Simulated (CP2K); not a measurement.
# C2H7AlOSi (SMILES OC1[CH2][AlH][SiH2]1): a chain of runs

Wanted: a geometry optimisation (GFN2-xTB), then the harmonic vibrations of C2H7AlOSi. 

Program for the calculation: CP2K 2026.2.

6 further runs of the same task are left out: 5 that didn't finish, 1 set aside as unsound or not needed.

## 1. The molecule

C2H7AlOSi has 12 atoms, charge 0, and is taken as a singlet. As SMILES, `OC1[CH2][AlH][SiH2]1`. All atoms were displaced at random from a relaxed shape. The run starts from this shape.

Bond lengths: O1–C2 1.345 Å, C2–C3 1.583 Å, C3–Al4 1.988 Å, C2–Si5 1.923 Å, Al4–Si5 2.257 Å, O1–H6 1.054 Å, C2–H7 1.140 Å, C3–H8 1.116 Å, C3–H9 1.097 Å, Al4–H10 1.622 Å, Si5–H11 1.435 Å, Si5–H12 1.496 Å. Some angles: O1–C2–C3 116.2°, O1–C2–Si5 106.6°, C3–C2–Si5 100.4°, C2–C3–Al4 99.5°, C3–Al4–Si5 78.8°, C2–Si5–Al4 81.4°, O1–C2–H7 111.9°, C3–C2–H7 112.3°, Si5–C2–H7 108.3°, C2–O1–H6 103.3°.

## 2. A structure relaxation at GFN2-xTB (run 1)

File molecule.xyz:

```xyz
12

O      0.042932     1.915650     0.151359
C      0.172685     0.647240     0.578386
C     -1.105848    -0.273875     0.432535
Al    -0.419456    -1.576276    -0.902747
Si     1.370917    -0.225641    -0.645708
H     -0.561222     2.359456     0.891819
H      0.626492     0.594851     1.622792
H     -1.319568    -0.682101     1.449180
H     -1.921515     0.362382     0.068358
H     -1.045166    -2.854095    -1.681459
H      1.622614     0.595867    -1.795167
H      2.510454    -0.888952     0.060336
```

File qs.inp:

```
&GLOBAL
  PROJECT qs
  RUN_TYPE GEO_OPT
  PRINT_LEVEL LOW
&END GLOBAL
&FORCE_EVAL
  METHOD Quickstep
  &DFT
    CHARGE 0
    MULTIPLICITY 1
    # Quickstep
    &QS
      METHOD XTB
      EPS_DEFAULT 1.0E-10
      &XTB
        GFN_TYPE TBLITE
        &TBLITE
          METHOD GFN2
        &END TBLITE
        CHECK_ATOMIC_CHARGES F
      &END XTB
    &END QS
    &POISSON
      PERIODIC NONE
      POISSON_SOLVER ANALYTIC
    &END POISSON
    # SCF settings
    &SCF
      SCF_GUESS ATOMIC
      EPS_SCF 1.0E-07
      MAX_SCF 150
      ADDED_MOS 4
      &DIAGONALIZATION
        ALGORITHM STANDARD
      &END DIAGONALIZATION
      &MIXING
        METHOD DIRECT_P_MIXING
        ALPHA 0.4
      &END MIXING
      &SMEAR ON
        METHOD FERMI_DIRAC
        ELECTRONIC_TEMPERATURE [K] 300
      &END SMEAR
    &END SCF
    # extra output
    &PRINT
      &MOMENTS
        PERIODIC F
        REFERENCE COM
        MAX_MOMENT 1
      &END MOMENTS
      &MULLIKEN OFF
      &END MULLIKEN
      &HIRSHFELD OFF
      &END HIRSHFELD
    &END PRINT
  &END DFT
  &SUBSYS
    # box in angstrom
    &CELL
      ABC [angstrom] 14.4 15.2 13.4
      PERIODIC NONE
    &END CELL
    &TOPOLOGY
      COORD_FILE_NAME molecule.xyz
      COORD_FILE_FORMAT XYZ
      &CENTER_COORDINATES
      &END CENTER_COORDINATES
    &END TOPOLOGY
  &END SUBSYS
&END FORCE_EVAL
# ionic moves
&MOTION
  &GEO_OPT
    OPTIMIZER BFGS
    MAX_ITER 100
    MAX_FORCE 1.0E-04
    RMS_FORCE 6.7E-05
  &END GEO_OPT
  # extra output
  &PRINT
    &TRAJECTORY
      &EACH
        GEO_OPT 1
      &END EACH
    &END TRAJECTORY
    &FORCES ON
      &EACH
        GEO_OPT 1
      &END EACH
    &END FORCES
    &RESTART OFF
    &END RESTART
    &RESTART_HISTORY OFF
    &END RESTART_HISTORY
  &END PRINT
&END MOTION
```

Launch:

```console
OMP_NUM_THREADS=1 cp2k.psmp qs.inp > qs.out
```

Log:

```text
CP2K| version string:                                       CP2K version 2026.2
[...]
 GLOBAL| Method name                                                        CP2K
[...]
 GLOBAL| Run type                                                        GEO_OPT
[...]
                             - Atoms:                                         12
[...]
                             - Spherical basis functions:                     37
[...]
 Number of electrons:                                                         28
[...]
  *** SCF run converged in    21 steps ***
[...]
 ENERGY| Total FORCE_EVAL ( QS ) energy [hartree]            -14.608742676345038
[...]
 OPT| Step number                                                              0
[...]
 OPT| Total energy [hartree]                                      -14.6087426763
[...]
 OPT| Step number                                                             64
[...]
 OPT| Total energy [hartree]                                      -14.6655598859
[...]
 OPT| Step number                                                             65
[...]
 OPT| Total energy [hartree]                                      -14.6655602257
[...]
 ***                    GEOMETRY OPTIMIZATION COMPLETED                      ***
[...]
  *** SCF run converged in     3 steps ***
[...]
  Fermi energy:                                                -0.24691411453232
[...]
 TB_DIPOLE| Moment [Debye]          0.73331737      -0.09099303      -0.45275492
 TB_DIPOLE| Derivative [a.u.]       0.00000000       0.00000000       0.00000000
 ENERGY| Total FORCE_EVAL ( QS ) energy [hartree]            -14.665560225728711
[...]
```

Wall time 3.3 s (1 thread of Arm Neoverse V1, shared host).

The path in brief:

```csv
step,energy from the first frame kept (eV),largest force (eV/Å)
1,0.0000,2.2065
4,-0.4052,0.5671
7,-0.4348,0.1298
10,-0.4401,0.1560
13,-0.4411,0.0359
16,-0.4414,0.0177
19,-0.4415,0.0176
22,-0.4417,0.0205
25,-0.4414,0.3163
28,-0.4435,0.6188
31,-0.4747,0.7788
34,-0.5532,0.8319
37,-0.6418,0.9125
40,-0.8154,0.7780
43,-0.9765,0.7090
46,-1.0003,0.5645
49,-1.0207,0.1217
52,-1.0274,0.0690
55,-1.0307,0.0722
58,-1.0338,0.0605
61,-1.0345,0.0150
64,-1.0345,0.0079
66,-1.0346,0.0051
```

After the run. Bond lengths: O1–C2 1.484 Å, C2–C3 1.538 Å, O1–Al4 2.030 Å, C3–Al4 2.041 Å, C2–Si5 1.972 Å, Al4–Si5 2.432 Å, O1–H6 0.965 Å, C2–H7 1.089 Å, C3–H8 1.095 Å, C3–H9 1.097 Å, Al4–H10 1.553 Å, Si5–H11 1.480 Å, Si5–H12 1.481 Å. Some angles: O1–C2–C3 103.8°, O1–C2–Si5 97.0°, C3–C2–Si5 107.1°, C2–O1–Al4 78.0°, C2–C3–Al4 76.6°, O1–Al4–C3 71.5°, O1–Al4–Si5 70.9°, C3–Al4–Si5 78.1°, C2–Si5–Al4 60.4°, O1–C2–H7 108.5°.

## 3. Vibrational wavenumbers at GFN2-xTB (run 2)

File molecule.xyz:

```xyz
12

O      6.432984     8.969256     6.038434
C      7.050995     8.367831     7.246764
C      6.027052     7.312073     7.696994
Al     6.196201     6.983019     5.689828
Si     8.505732     7.409273     6.322518
H      5.752745     9.601218     6.300511
H      7.266901     9.164983     7.956780
H      6.488158     6.602550     8.392062
H      5.185727     7.772986     8.229406
H      5.244815     6.704056     4.494215
H      9.399233     8.514542     5.908854
H      9.289544     6.741366     7.387050
```

File qs.inp:

```
&GLOBAL
   PROJECT_NAME qs
   RUN_TYPE VIBRATIONAL_ANALYSIS
   PRINT_LEVEL LOW
&END GLOBAL

&FORCE_EVAL
   METHOD Quickstep
   &DFT
      CHARGE 0
      MULTIPLICITY 1
      &QS
         METHOD XTB
         EPS_DEFAULT 1.0E-10
         &XTB
            GFN_TYPE TBLITE
            &TBLITE
               METHOD GFN2
            &END TBLITE
            CHECK_ATOMIC_CHARGES F
         &END XTB
      &END QS
      &POISSON
         PERIODIC NONE
         POISSON_SOLVER ANALYTIC
      &END POISSON
      &SCF
         SCF_GUESS ATOMIC
         EPS_SCF 1.0E-08
         MAX_SCF 150
         ADDED_MOS 4
         &DIAGONALIZATION
            ALGORITHM STANDARD
         &END DIAGONALIZATION
         &MIXING
            METHOD DIRECT_P_MIXING
            ALPHA 0.4
         &END MIXING
         &SMEAR ON
            METHOD FERMI_DIRAC
            ELECTRONIC_TEMPERATURE [K] 300
         &END SMEAR
      &END SCF
      &PRINT
         &MOMENTS
            PERIODIC F
            REFERENCE COM
            MAX_MOMENT 1
         &END MOMENTS
         &MULLIKEN OFF
         &END MULLIKEN
         &HIRSHFELD OFF
         &END HIRSHFELD
      &END PRINT
   &END DFT
   &SUBSYS
      &CELL
         ABC [angstrom] 14.2 13 13.9
         PERIODIC NONE
      &END CELL
      &TOPOLOGY
         COORD_FILE_NAME molecule.xyz
         COORD_FILE_FORMAT XYZ
         &CENTER_COORDINATES
         &END CENTER_COORDINATES
      &END TOPOLOGY
   &END SUBSYS
&END FORCE_EVAL

&VIBRATIONAL_ANALYSIS
   DX 0.005
   INTENSITIES T
   NPROC_REP 1
   &PRINT
      &PROGRAM_RUN_INFO ON
      &END PROGRAM_RUN_INFO
   &END PRINT
&END VIBRATIONAL_ANALYSIS
```

Launch:

```console
OMP_NUM_THREADS=1 cp2k.psmp -i qs.inp > qs.out 2>&1
```

Log:

```text
CP2K| version string:                                       CP2K version 2026.2
[...]
 GLOBAL| Method name                                                        CP2K
[...]
 GLOBAL| Run type                                           VIBRATIONAL_ANALYSIS
[...]
                             - Atoms:                                         12
[...]
                             - Spherical basis functions:                     37
[...]
  Dipole moment [Debye]
    X=   -0.00667651 Y=    0.00420033 Z=   -0.01592320     Total=     0.01776983
 VIB|
[...]
 VIB|Frequency (cm^-1)  1.8011845047E+02    2.3129451384E+02    2.9595159946E+02
 VIB|IR int (KM/Mole)   2.1248783935E+01    4.5169427485E+00    4.6266556354E+01
[...]
 VIB|Frequency (cm^-1)  2.0919670849E+03    2.1096592443E+03    2.8864268057E+03
 VIB|IR int (KM/Mole)   2.3669595538E+02    1.4745541143E+02    8.8257583651E+01
[...]
 VIB|Frequency (cm^-1)  2.9246967463E+03    2.9562826700E+03    3.4351529263E+03
 VIB|IR int (KM/Mole)   5.8254934028E+01    1.1776100691E+02    4.5253524286E+01
[...]
```

Run time: 3.6 s. Hardware: 1 thread of Arm Neoverse V1, shared host.

## 4. Results

```
                                                  quantity         value
                  run 1, GFN2-xTB: total energy at the end  -14.66556 Eh
run 1, GFN2-xTB: dipole moment (from atomic charges alone)        0.87 D
               run 2, GFN2-xTB: lowest harmonic wavenumber      180 cm⁻¹
              run 2, GFN2-xTB: highest harmonic wavenumber     3435 cm⁻¹
                        run 2, GFN2-xTB: zero-point energy  204.1 kJ/mol
```

The dipole (run 1, GFN2-xTB) comes from point charges on the atoms alone, without atomic dipoles, so it is partial. The optimisation (run 1, GFN2-xTB) took 65 steps and changed the energy by -1.546 eV. All 30 modes (run 2, GFN2-xTB) are real, so the shape is a minimum at this level.
